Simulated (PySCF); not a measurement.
# CH₆F₂OSi₂: core binding energies at several levels of theory, part 2 of 3

PySCF 2.14.0. Atoms count from 0.

## Step 5: Core holes by ΔSCF: PBE, X2C

What the job is given:

```
{"job": {"kind": "xps", "xc": "PBE"}, "charge": 0, "multiplicity": 1}
F     -1.146881    -1.427831     0.959982
C     -1.752071    -0.639839     0.026278
F     -3.006208    -0.345756     0.463778
Si    -0.753669     0.986363    -0.149340
O      0.794385     0.591668    -0.568574
Si     2.169824    -0.192616    -0.055317
H     -1.847289    -1.236962    -0.900365
H     -0.809834     1.679861     1.168856
H     -1.356820     1.819726    -1.223334
H      2.576539     0.320729     1.286809
H      1.925456    -1.661716     0.030432
H      3.245973     0.078649    -1.048097
```

Level: delta-SCF UKS PBE, pcX-2 on the ionised atom, pcseg-1 elsewhere, spin-free X2C.

The log of the run:

```text
ground state, core basis on atom 0 (F), 153 functions
  cycle   1  E = -896.19936123  |g| = 9.52e-01
  cycle   2  E = -895.42432414  |g| = 2.21e+00
  cycle   3  E = -896.34625873  |g| = 2.20e-01
  cycle   4  E = -896.35385822  |g| = 1.39e-01
  cycle   5  E = -896.35688016  |g| = 2.50e-02
  cycle   6  E = -896.35702640  |g| = 7.59e-03
  cycle   7  E = -896.35703976  |g| = 1.34e-03
  cycle   8  E = -896.35703943  |g| = 3.38e-04
  E(ground) = -896.35763385 Eh
hole in F 1s of atom 0
  cycle   1  E = -870.02249517  |g| = 2.61e+00
  cycle   2  E = -868.05757226  |g| = 2.78e+00
  cycle   3  E = -870.23900492  |g| = 1.11e+00
  cycle   4  E = -870.83255541  |g| = 5.16e-01
  cycle   5  E = -870.89930068  |g| = 2.79e-01
  cycle   6  E = -870.92520827  |g| = 8.99e-02
  cycle   7  E = -870.92812837  |g| = 2.91e-02
  cycle   8  E = -870.92842156  |g| = 6.53e-03
  cycle   9  E = -870.92843467  |g| = 1.38e-03
  cycle  10  E = -870.92843685  |g| = 1.91e-04
  E(ion) = -870.92902614 Eh   <S^2> = 0.7546   hole on atom = 1.000   binding energy = 691.948 eV
ground state, core basis on atom 1 (C), 153 functions
  cycle   1  E = -896.31389167  |g| = 1.00e-01
  cycle   2  E = -896.31148375  |g| = 1.40e-01
  cycle   3  E = -896.31456085  |g| = 3.07e-02
  cycle   4  E = -896.31471107  |g| = 7.72e-03
  cycle   5  E = -896.31472095  |g| = 1.07e-03
  cycle   6  E = -896.31471902  |g| = 3.59e-04
  E(ground) = -896.31469342 Eh
hole in C 1s of atom 1
  cycle   1  E = -884.96562485  |g| = 1.52e+00
  cycle   2  E = -877.28081120  |g| = 3.45e+00
  cycle   3  E = -884.75118307  |g| = 1.28e+00
  cycle   4  E = -885.36026634  |g| = 6.34e-01
  cycle   5  E = -885.49143589  |g| = 2.55e-01
  cycle   6  E = -885.50667391  |g| = 1.44e-01
  cycle   7  E = -885.51367546  |g| = 2.60e-02
  cycle   8  E = -885.51393026  |g| = 4.92e-03
  cycle   9  E = -885.51394309  |g| = 2.20e-03
  cycle  10  E = -885.51394522  |g| = 1.07e-03
  cycle  11  E = -885.51394505  |g| = 1.66e-04
  E(ion) = -885.51393633 Eh   <S^2> = 0.7626   hole on atom = 1.000   binding energy = 293.904 eV
ground state, core basis on atom 3 (Si), 164 functions
  cycle   1  E = -896.38092760  |g| = 2.70e-01
  cycle   2  E = -896.38078351  |g| = 6.34e-02
  cycle   3  E = -896.38046454  |g| = 6.92e-02
  cycle   4  E = -896.38132676  |g| = 1.90e-02
  cycle   5  E = -896.38138790  |g| = 3.06e-03
  cycle   6  E = -896.38138733  |g| = 9.36e-04
  cycle   7  E = -896.38138675  |g| = 2.38e-04
  E(ground) = -896.38125523 Eh
hole in Si 1s of atom 3
  cycle   1  E = -827.52552485  |g| = 4.42e+00
  cycle   2  E = -825.86908480  |g| = 2.76e+00
  cycle   3  E = -824.27026805  |g| = 2.19e+00
  cycle   4  E = -828.48751837  |g| = 4.92e-01
  cycle   5  E = -828.47539484  |g| = 5.70e-01
  cycle   6  E = -828.58966067  |g| = 1.69e-01
  cycle   7  E = -828.60352554  |g| = 4.34e-02
  cycle   8  E = -828.60424177  |g| = 1.70e-02
  cycle   9  E = -828.60433465  |g| = 5.06e-03
  cycle  10  E = -828.60434516  |g| = 1.74e-03
  cycle  11  E = -828.60434540  |g| = 5.87e-04
  cycle  12  E = -828.60434437  |g| = 1.57e-04
  E(ion) = -828.60425634 Eh   <S^2> = 0.7514   hole on atom = 1.000   binding energy = 1844.306 eV
hole in Si 2p of atom 3
  cycle   1  E = -892.11324304  |g| = 1.23e+00
  cycle   2  E = -891.05110639  |g| = 1.66e+00
  cycle   3  E = -892.32256515  |g| = 4.29e-01
  cycle   4  E = -892.42400684  |g| = 1.97e-01
  cycle   5  E = -892.43090507  |g| = 1.30e-01
  cycle   6  E = -892.43701432  |g| = 2.08e-02
  cycle   7  E = -892.43719482  |g| = 9.31e-03
  cycle   8  E = -892.43722306  |g| = 3.17e-03
  cycle   9  E = -892.43722661  |g| = 1.07e-03
  cycle  10  E = -892.43722841  |g| = 3.74e-04
  E(ion) = -892.43713658 Eh   <S^2> = 0.7514   hole on atom = 1.002   binding energy = 107.325 eV
  2p3/2 = 107.070 eV   2p1/2 = 107.696 eV
ground state, core basis on atom 4 (O), 153 functions
  cycle   1  E = -896.34033526  |g| = 1.18e-01
  cycle   2  E = -896.33905551  |g| = 9.50e-02
  cycle   3  E = -896.33926163  |g| = 9.18e-02
  cycle   4  E = -896.34073375  |g| = 6.69e-03
  cycle   5  E = -896.34074377  |g| = 1.21e-03
  cycle   6  E = -896.34074649  |g| = 4.97e-04
  E(ground) = -896.34056638 Eh
hole in O 1s of atom 4
  cycle   1  E = -875.76500484  |g| = 2.26e+00
  cycle   2  E = -874.88447393  |g| = 2.50e+00
  cycle   3  E = -876.50453116  |g| = 5.04e-01
  cycle   4  E = -876.53280378  |g| = 4.30e-01
  cycle   5  E = -876.59541257  |g| = 1.08e-01
  cycle   6  E = -876.59917836  |g| = 3.02e-02
  cycle   7  E = -876.59957364  |g| = 7.01e-03
  cycle   8  E = -876.59959176  |g| = 2.88e-03
  cycle   9  E = -876.59959398  |g| = 6.09e-04
  cycle  10  E = -876.59959456  |g| = 1.07e-04
  E(ion) = -876.59929334 Eh   <S^2> = 0.7564   hole on atom = 1.000   binding energy = 537.187 eV
ground state, core basis on atom 5 (Si), 164 functions
  cycle   1  E = -896.37826002  |g| = 2.80e-01
  cycle   2  E = -896.37414807  |g| = 1.77e-01
  cycle   3  E = -896.37165788  |g| = 2.05e-01
  cycle   4  E = -896.37956429  |g| = 2.02e-02
  cycle   5  E = -896.37963540  |g| = 3.69e-03
  cycle   6  E = -896.37963821  |g| = 1.52e-03
  cycle   7  E = -896.37963898  |g| = 2.97e-04
  E(ground) = -896.37984206 Eh
hole in Si 1s of atom 5
  cycle   1  E = -827.52710703  |g| = 4.41e+00
  cycle   2  E = -825.97053105  |g| = 2.65e+00
  cycle   3  E = -818.66282392  |g| = 3.34e+00
  cycle   4  E = -828.34634401  |g| = 7.08e-01
  cycle   5  E = -828.48068563  |g| = 5.44e-01
  cycle   6  E = -828.58442511  |g| = 1.98e-01
  cycle   7  E = -828.60064771  |g| = 4.34e-02
  cycle   8  E = -828.60115993  |g| = 2.93e-02
  cycle   9  E = -828.60145158  |g| = 8.27e-03
  cycle  10  E = -828.60148458  |g| = 2.01e-03
  cycle  11  E = -828.60148490  |g| = 1.01e-03
  cycle  12  E = -828.60148656  |g| = 1.77e-04
  E(ion) = -828.60166954 Eh   <S^2> = 0.7514   hole on atom = 1.000   binding energy = 1844.338 eV
hole in Si 2p of atom 5
  cycle   1  E = -892.11517309  |g| = 1.23e+00
  cycle   2  E = -890.46147671  |g| = 1.68e+00
  cycle   3  E = -892.13061111  |g| = 7.66e-01
  cycle   4  E = -892.40357193  |g| = 2.25e-01
  cycle   5  E = -892.41410697  |g| = 2.33e-01
  cycle   6  E = -892.43405708  |g| = 4.57e-02
  cycle   7  E = -892.43480453  |g| = 2.04e-02
  cycle   8  E = -892.43493568  |g| = 6.74e-03
  cycle   9  E = -892.43495285  |g| = 1.31e-03
  cycle  10  E = -892.43495344  |g| = 3.46e-04
  E(ion) = -892.43514559 Eh   <S^2> = 0.7514   hole on atom = 1.002   binding energy = 107.341 eV
  2p3/2 = 107.078 eV   2p1/2 = 107.705 eV
```

Run time: 25 s. Hardware: 1 thread of Arm Neoverse V1, shared host; peak memory 0.6 GiB.

Binding energies by hole, beside the orbital energy of the ground state; the difference holds orbital relaxation and, for a density functional, its self-interaction error:

```csv
hole,stands for,environment,ΔSCF (eV; 2p as the shell's mean),−ε (eV),⟨S²⟩
F1s on F0,"F0, F2",fluorine of a CF2 group,691.95,661.0,0.755
C1s on C1,C1,sp3 CH bonded to 2 F and Si,293.90,273.0,0.763
Si1s on Si3,Si3,"silicon bonded to C, O, 2 H",1844.31,1784.3,0.751
Si2p on Si3,Si3,"silicon bonded to C, O, 2 H",107.28,94.9,0.751
O1s on O4,O4,oxygen bonded to 2 Si,537.19,510.9,0.756
Si1s on Si5,Si5,"silicon bonded to O, 3 H",1844.34,1784.3,0.751
Si2p on Si5,Si5,"silicon bonded to O, 3 H",107.29,94.8,0.751
```

Each hole run stands for the others of its class of like atoms.

With the spin-orbit splitting: Si3 2p3/2 107.07, 2p1/2 107.70 eV; Si5 2p3/2 107.08, 2p1/2 107.70 eV. The table gives each 2p level as the mean over the whole 2p shell (two parts 2p3/2, one part 2p1/2), which differs a little from the single hole in the log.

## Step 6: X-ray photoelectron lines: HF, X2C

Same as in step 5 but for these lines:

```diff
@@ -1,2 +1,2 @@
-{"job": {"kind": "xps", "xc": "PBE"}, "charge": 0, "multiplicity": 1}
+{"job": {"kind": "xps", "xc": "HF"}, "charge": 0, "multiplicity": 1}
 F     -1.146881    -1.427831     0.959982
```

Level: delta-SCF UKS HF, pcX-2 on the ionised atom, pcseg-1 elsewhere, spin-free X2C.

The log of the run:

```text
ground state, core basis on atom 0 (F), 153 functions
  cycle   1  E = -894.14134616  |g| = 8.52e-01
  cycle   2  E = -894.25799888  |g| = 5.36e-01
  cycle   3  E = -894.30741149  |g| = 6.94e-02
  cycle   4  E = -894.30900718  |g| = 2.08e-02
  cycle   5  E = -894.30914329  |g| = 5.80e-03
  cycle   6  E = -894.30915399  |g| = 2.05e-03
  cycle   7  E = -894.30915564  |g| = 5.58e-04
  cycle   8  E = -894.30915578  |g| = 1.18e-04
  E(ground) = -894.30915578 Eh
hole in F 1s of atom 0
  cycle   1  E = -867.97454300  |g| = 2.56e+00
  cycle   2  E = -868.63893630  |g| = 1.17e+00
  cycle   3  E = -868.86349643  |g| = 8.92e-02
  cycle   4  E = -868.86555213  |g| = 2.50e-02
  cycle   5  E = -868.86581720  |g| = 1.23e-02
  cycle   6  E = -868.86591398  |g| = 3.84e-03
  cycle   7  E = -868.86592666  |g| = 1.23e-03
  cycle   8  E = -868.86592847  |g| = 5.27e-04
  cycle   9  E = -868.86592899  |g| = 2.03e-04
  E(ion) = -868.86592899 Eh   <S^2> = 0.7619   hole on atom = 1.000   binding energy = 692.345 eV
ground state, core basis on atom 1 (C), 153 functions
  cycle   1  E = -894.26490876  |g| = 6.24e-02
  cycle   2  E = -894.26531311  |g| = 3.56e-02
  cycle   3  E = -894.26550360  |g| = 3.73e-03
  cycle   4  E = -894.26550737  |g| = 6.89e-04
  cycle   5  E = -894.26550763  |g| = 3.04e-04
  E(ground) = -894.26550763 Eh
hole in C 1s of atom 1
  cycle   1  E = -882.86973945  |g| = 1.48e+00
  cycle   2  E = -883.18893078  |g| = 8.47e-01
  cycle   3  E = -883.39893714  |g| = 1.79e-01
  cycle   4  E = -883.40983646  |g| = 4.78e-02
  cycle   5  E = -883.41105174  |g| = 1.97e-02
  cycle   6  E = -883.41173805  |g| = 1.28e-02
  cycle   7  E = -883.41223008  |g| = 6.95e-03
  cycle   8  E = -883.41235647  |g| = 3.57e-03
  cycle   9  E = -883.41238681  |g| = 1.46e-03
  cycle  10  E = -883.41239156  |g| = 5.81e-04
  cycle  11  E = -883.41239234  |g| = 1.66e-04
  E(ion) = -883.41239234 Eh   <S^2> = 0.8056   hole on atom = 1.000   binding energy = 295.328 eV
ground state, core basis on atom 3 (Si), 164 functions
  cycle   1  E = -894.33082485  |g| = 7.71e-02
  cycle   2  E = -894.33117033  |g| = 9.64e-03
  cycle   3  E = -894.33118846  |g| = 2.81e-03
  cycle   4  E = -894.33119047  |g| = 7.81e-04
  cycle   5  E = -894.33119073  |g| = 2.87e-04
  E(ground) = -894.33119073 Eh
hole in Si 1s of atom 3
  cycle   1  E = -825.34722256  |g| = 4.32e+00
  cycle   2  E = -826.28996361  |g| = 9.95e-01
  cycle   3  E = -826.38141461  |g| = 1.02e-01
  cycle   4  E = -826.38396433  |g| = 4.29e-02
  cycle   5  E = -826.38464659  |g| = 8.14e-03
  cycle   6  E = -826.38469522  |g| = 3.16e-03
  cycle   7  E = -826.38471060  |g| = 1.63e-03
  cycle   8  E = -826.38471638  |g| = 8.51e-04
  cycle   9  E = -826.38471795  |g| = 3.75e-04
  E(ion) = -826.38471795 Eh   <S^2> = 0.7543   hole on atom = 1.000   binding energy = 1848.918 eV
hole in Si 2p of atom 3
  cycle   1  E = -890.06183159  |g| = 1.21e+00
  cycle   2  E = -890.34411310  |g| = 3.88e-01
  cycle   3  E = -890.37029269  |g| = 4.54e-02
  cycle   4  E = -890.37098248  |g| = 2.34e-02
  cycle   5  E = -890.37123057  |g| = 6.55e-03
  cycle   6  E = -890.37128011  |g| = 3.20e-03
  cycle   7  E = -890.37129810  |g| = 1.47e-03
  cycle   8  E = -890.37130207  |g| = 6.96e-04
  cycle   9  E = -890.37130283  |g| = 2.60e-04
  E(ion) = -890.37130283 Eh   <S^2> = 0.7565   hole on atom = 1.002   binding energy = 107.754 eV
  2p3/2 = 107.544 eV   2p1/2 = 108.138 eV
ground state, core basis on atom 4 (O), 153 functions
  cycle   1  E = -894.29317306  |g| = 4.04e-02
  cycle   2  E = -894.29335476  |g| = 1.11e-02
  cycle   3  E = -894.29337205  |g| = 6.21e-03
  cycle   4  E = -894.29337837  |g| = 5.31e-04
  cycle   5  E = -894.29337855  |g| = 1.63e-04
  E(ground) = -894.29337855 Eh
hole in O 1s of atom 4
  cycle   1  E = -873.71270413  |g| = 2.21e+00
  cycle   2  E = -874.24878796  |g| = 1.16e+00
  cycle   3  E = -874.53430749  |g| = 9.76e-02
  cycle   4  E = -874.53692881  |g| = 1.93e-02
  cycle   5  E = -874.53724227  |g| = 9.47e-03
  cycle   6  E = -874.53732509  |g| = 3.90e-03
  cycle   7  E = -874.53733685  |g| = 9.47e-04
  cycle   8  E = -874.53733768  |g| = 3.01e-04
  E(ion) = -874.53733768 Eh   <S^2> = 0.7675   hole on atom = 1.000   binding energy = 537.589 eV
ground state, core basis on atom 5 (Si), 164 functions
  cycle   1  E = -894.32866368  |g| = 8.89e-02
  cycle   2  E = -894.32911904  |g| = 3.75e-02
  cycle   3  E = -894.32933866  |g| = 1.16e-02
  cycle   4  E = -894.32936438  |g| = 8.64e-04
  cycle   5  E = -894.32936473  |g| = 2.76e-04
  E(ground) = -894.32936473 Eh
hole in Si 1s of atom 5
  cycle   1  E = -825.35409591  |g| = 4.31e+00
  cycle   2  E = -826.30059605  |g| = 9.86e-01
  cycle   3  E = -826.38610042  |g| = 8.78e-02
  cycle   4  E = -826.38778045  |g| = 3.58e-02
  cycle   5  E = -826.38825800  |g| = 7.23e-03
  cycle   6  E = -826.38829636  |g| = 2.77e-03
  cycle   7  E = -826.38830939  |g| = 1.47e-03
  cycle   8  E = -826.38831530  |g| = 5.74e-04
  cycle   9  E = -826.38831602  |g| = 2.76e-04
  E(ion) = -826.38831602 Eh   <S^2> = 0.7543   hole on atom = 1.000   binding energy = 1848.770 eV
hole in Si 2p of atom 5
  cycle   1  E = -890.06962083  |g| = 1.20e+00
  cycle   2  E = -890.35320498  |g| = 3.75e-01
  cycle   3  E = -890.37533951  |g| = 3.59e-02
  cycle   4  E = -890.37577023  |g| = 1.96e-02
  cycle   5  E = -890.37594399  |g| = 6.07e-03
  cycle   6  E = -890.37598695  |g| = 3.01e-03
  cycle   7  E = -890.37600468  |g| = 1.20e-03
  cycle   8  E = -890.37600780  |g| = 4.40e-04
  E(ion) = -890.37600780 Eh   <S^2> = 0.7564   hole on atom = 1.002   binding energy = 107.576 eV
  2p3/2 = 107.365 eV   2p1/2 = 107.959 eV
```

Wall time 32 s (1 thread of Arm Neoverse V1, shared host); peak memory 0.54 GiB.

The holes in one table. −ε is the ground-state orbital energy:

```csv
hole,stands for,environment,ΔSCF (eV; 2p as the shell's mean),−ε (eV),⟨S²⟩
F1s on F0,"F0, F2",fluorine of a CF2 group,692.35,716.6,0.762
C1s on C1,C1,sp3 CH bonded to 2 F and Si,295.33,310.1,0.806
Si1s on Si3,Si3,"silicon bonded to C, O, 2 H",1848.92,1877.1,0.754
Si2p on Si3,Si3,"silicon bonded to C, O, 2 H",107.74,116.2,0.756
O1s on O4,O4,oxygen bonded to 2 Si,537.59,560.0,0.768
Si1s on Si5,Si5,"silicon bonded to O, 3 H",1848.77,1876.9,0.754
Si2p on Si5,Si5,"silicon bonded to O, 3 H",107.56,115.9,0.756
```

Each hole run stands for the others of its class of like atoms.

With the spin-orbit splitting: Si3 2p3/2 107.54, 2p1/2 108.14 eV; Si5 2p3/2 107.36, 2p1/2 107.96 eV. The table gives each 2p level as the mean over the whole 2p shell (two parts 2p3/2, one part 2p1/2), which differs a little from the single hole in the log.

## Step 7: Core holes by ΔSCF: SCAN, X2C

Same as in step 6 but for these lines:

```diff
@@ -1,2 +1,2 @@
-{"job": {"kind": "xps", "xc": "HF"}, "charge": 0, "multiplicity": 1}
+{"job": {"kind": "xps", "basis": "pcX-1"}, "charge": 0, "multiplicity": 1}
 F     -1.146881    -1.427831     0.959982
```

With the program's defaults for keys left out, this is: delta-SCF UKS SCAN, pcX-1 on the ionised atom, pcseg-1 elsewhere, spin-free X2C.

The log of the run:

```text
ground state, core basis on atom 0 (F), 132 functions
  cycle   1  E = -896.66862560  |g| = 9.35e-01
  cycle   2  E = -896.20318293  |g| = 1.84e+00
  cycle   3  E = -896.80776997  |g| = 1.76e-01
  cycle   4  E = -896.81293543  |g| = 9.50e-02
  cycle   5  E = -896.81432649  |g| = 1.74e-02
  cycle   6  E = -896.81439430  |g| = 5.21e-03
  cycle   7  E = -896.81439975  |g| = 1.34e-03
  cycle   8  E = -896.81440161  |g| = 7.10e-04
  cycle   9  E = -896.81440009  |g| = 1.44e-04
  E(ground) = -896.87942733 Eh
hole in F 1s of atom 0
  cycle   1  E = -870.45760190  |g| = 2.57e+00
  cycle   2  E = -869.74313821  |g| = 2.35e+00
  cycle   3  E = -871.08301178  |g| = 7.17e-01
  cycle   4  E = -871.25010008  |g| = 4.68e-01
  cycle   5  E = -871.32419928  |g| = 1.36e-01
  cycle   6  E = -871.33025527  |g| = 3.74e-02
  cycle   7  E = -871.33082911  |g| = 5.47e-03
  cycle   8  E = -871.33083217  |g| = 5.52e-03
  cycle   9  E = -871.33084423  |g| = 1.16e-03
  cycle  10  E = -871.33084614  |g| = 2.33e-04
  E(ion) = -871.40164995 Eh   <S^2> = 0.7568   hole on atom = 1.000   binding energy = 693.286 eV
ground state, core basis on atom 1 (C), 132 functions
  cycle   1  E = -896.81504961  |g| = 4.42e-02
  cycle   2  E = -896.81472197  |g| = 5.91e-02
  cycle   3  E = -896.81538063  |g| = 1.06e-02
  cycle   4  E = -896.81539660  |g| = 4.36e-03
  cycle   5  E = -896.81539967  |g| = 3.68e-04
  E(ground) = -896.87762185 Eh
hole in C 1s of atom 1
  cycle   1  E = -885.42331125  |g| = 1.49e+00
  cycle   2  E = -878.22411144  |g| = 3.23e+00
  cycle   3  E = -885.47603687  |g| = 1.04e+00
  cycle   4  E = -885.83126791  |g| = 5.94e-01
  cycle   5  E = -885.96345560  |g| = 1.55e-01
  cycle   6  E = -885.97044170  |g| = 6.80e-02
  cycle   7  E = -885.97180513  |g| = 2.96e-02
  cycle   8  E = -885.97210753  |g| = 5.08e-03
  cycle   9  E = -885.97212316  |g| = 1.60e-03
  cycle  10  E = -885.97212537  |g| = 1.34e-03
  cycle  11  E = -885.97212691  |g| = 6.99e-04
  cycle  12  E = -885.97212622  |g| = 1.54e-04
  E(ion) = -886.03589667 Eh   <S^2> = 0.7722   hole on atom = 1.000   binding energy = 295.018 eV
ground state, core basis on atom 3 (Si), 144 functions
  cycle   1  E = -896.91633455  |g| = 1.84e-01
  cycle   2  E = -896.91616826  |g| = 5.59e-02
  cycle   3  E = -896.91604990  |g| = 5.79e-02
  cycle   4  E = -896.91675436  |g| = 1.16e-02
  cycle   5  E = -896.91677237  |g| = 3.00e-03
  cycle   6  E = -896.91677488  |g| = 3.03e-04
  E(ground) = -896.93685199 Eh
hole in Si 1s of atom 3
  cycle   1  E = -827.95127578  |g| = 4.35e+00
  cycle   2  E = -827.71089136  |g| = 2.25e+00
  cycle   3  E = -828.54019696  |g| = 8.85e-01
  cycle   4  E = -828.96157285  |g| = 3.27e-01
  cycle   5  E = -828.98672055  |g| = 1.85e-01
  cycle   6  E = -828.99862561  |g| = 2.60e-02
  cycle   7  E = -828.99886543  |g| = 1.36e-02
  cycle   8  E = -828.99894165  |g| = 4.67e-03
  cycle   9  E = -828.99894742  |g| = 2.07e-03
  cycle  10  E = -828.99895055  |g| = 3.98e-04
  E(ion) = -829.02887887 Eh   <S^2> = 0.7522   hole on atom = 1.000   binding energy = 1847.870 eV
hole in Si 2p of atom 3
  cycle   1  E = -892.60830188  |g| = 1.23e+00
  cycle   2  E = -892.47431162  |g| = 1.10e+00
  cycle   3  E = -892.87415335  |g| = 3.30e-01
  cycle   4  E = -892.91535644  |g| = 1.44e-01
  cycle   5  E = -892.92139883  |g| = 5.06e-02
  cycle   6  E = -892.92248180  |g| = 1.97e-02
  cycle   7  E = -892.92262331  |g| = 5.06e-03
  cycle   8  E = -892.92263030  |g| = 2.10e-03
  cycle   9  E = -892.92263206  |g| = 3.08e-04
  E(ion) = -892.95497392 Eh   <S^2> = 0.7512   hole on atom = 1.003   binding energy = 108.352 eV
  2p3/2 = 108.098 eV   2p1/2 = 108.721 eV
ground state, core basis on atom 4 (O), 132 functions
  cycle   1  E = -896.82128469  |g| = 4.29e-02
  cycle   2  E = -896.82106038  |g| = 5.34e-02
  cycle   3  E = -896.82161556  |g| = 1.68e-02
  cycle   4  E = -896.82166169  |g| = 3.78e-03
  cycle   5  E = -896.82166415  |g| = 1.22e-03
  cycle   6  E = -896.82166483  |g| = 3.11e-04
  E(ground) = -896.88140391 Eh
hole in O 1s of atom 4
  cycle   1  E = -876.21315078  |g| = 2.23e+00
  cycle   2  E = -875.72155738  |g| = 2.19e+00
  cycle   3  E = -876.97074708  |g| = 4.37e-01
  cycle   4  E = -877.00780041  |g| = 2.77e-01
  cycle   5  E = -877.03277026  |g| = 7.16e-02
  cycle   6  E = -877.03434299  |g| = 2.01e-02
  cycle   7  E = -877.03450847  |g| = 6.03e-03
  cycle   8  E = -877.03451824  |g| = 2.92e-03
  cycle   9  E = -877.03452144  |g| = 7.87e-04
  cycle  10  E = -877.03452042  |g| = 1.88e-04
  E(ion) = -877.09472914 Eh   <S^2> = 0.7614   hole on atom = 1.000   binding energy = 538.423 eV
ground state, core basis on atom 5 (Si), 144 functions
  cycle   1  E = -896.91628324  |g| = 1.87e-01
  cycle   2  E = -896.91584045  |g| = 7.33e-02
  cycle   3  E = -896.91516037  |g| = 8.88e-02
  cycle   4  E = -896.91662560  |g| = 1.15e-02
  cycle   5  E = -896.91664606  |g| = 1.47e-03
  cycle   6  E = -896.91664802  |g| = 4.65e-04
  E(ground) = -896.93784182 Eh
hole in Si 1s of atom 5
  cycle   1  E = -827.95753292  |g| = 4.34e+00
  cycle   2  E = -826.76561228  |g| = 2.35e+00
  cycle   3  E = -820.01907470  |g| = 3.22e+00
  cycle   4  E = -828.79953609  |g| = 6.23e-01
  cycle   5  E = -828.92851963  |g| = 4.22e-01
  cycle   6  E = -828.99240557  |g| = 1.38e-01
  cycle   7  E = -828.99978725  |g| = 4.24e-02
  cycle   8  E = -829.00040571  |g| = 2.67e-02
  cycle   9  E = -829.00065990  |g| = 8.01e-03
  cycle  10  E = -829.00068964  |g| = 1.63e-03
  cycle  11  E = -829.00069013  |g| = 6.89e-04
  cycle  12  E = -829.00069056  |g| = 2.50e-04
  E(ion) = -829.03002134 Eh   <S^2> = 0.7521   hole on atom = 1.000   binding energy = 1847.866 eV
hole in Si 2p of atom 5
  cycle   1  E = -892.61489391  |g| = 1.22e+00
  cycle   2  E = -891.17301555  |g| = 1.48e+00
  cycle   3  E = -892.61728794  |g| = 7.79e-01
  cycle   4  E = -892.89010981  |g| = 2.30e-01
  cycle   5  E = -892.90864383  |g| = 2.02e-01
  cycle   6  E = -892.92469249  |g| = 3.52e-02
  cycle   7  E = -892.92509044  |g| = 1.70e-02
  cycle   8  E = -892.92517555  |g| = 6.26e-03
  cycle   9  E = -892.92518880  |g| = 1.25e-03
  cycle  10  E = -892.92519201  |g| = 4.64e-04
  E(ion) = -892.95716399 Eh   <S^2> = 0.7511   hole on atom = 1.003   binding energy = 108.320 eV
  2p3/2 = 108.055 eV   2p1/2 = 108.679 eV
```

Wall time 32 s (1 thread of Arm Neoverse V1, shared host); peak memory 0.54 GiB.

The holes in one table. −ε is the ground-state orbital energy:

```csv
hole,stands for,environment,ΔSCF (eV; 2p as the shell's mean),−ε (eV),⟨S²⟩
F1s on F0,"F0, F2",fluorine of a CF2 group,693.29,666.7,0.757
C1s on C1,C1,sp3 CH bonded to 2 F and Si,295.02,277.6,0.772
Si1s on Si3,Si3,"silicon bonded to C, O, 2 H",1847.87,1794.5,0.752
Si2p on Si3,Si3,"silicon bonded to C, O, 2 H",108.31,97.3,0.751
O1s on O4,O4,oxygen bonded to 2 Si,538.42,516.7,0.761
Si1s on Si5,Si5,"silicon bonded to O, 3 H",1847.87,1794.3,0.752
Si2p on Si5,Si5,"silicon bonded to O, 3 H",108.26,97.1,0.751
```

Each hole run stands for the others of its class of like atoms.

With the spin-orbit splitting: Si3 2p3/2 108.10, 2p1/2 108.72 eV; Si5 2p3/2 108.06, 2p1/2 108.68 eV. The table gives each 2p level as the mean over the whole 2p shell (two parts 2p3/2, one part 2p1/2), which differs a little from the single hole in the log.

(Part 2 of 3 ends here.)
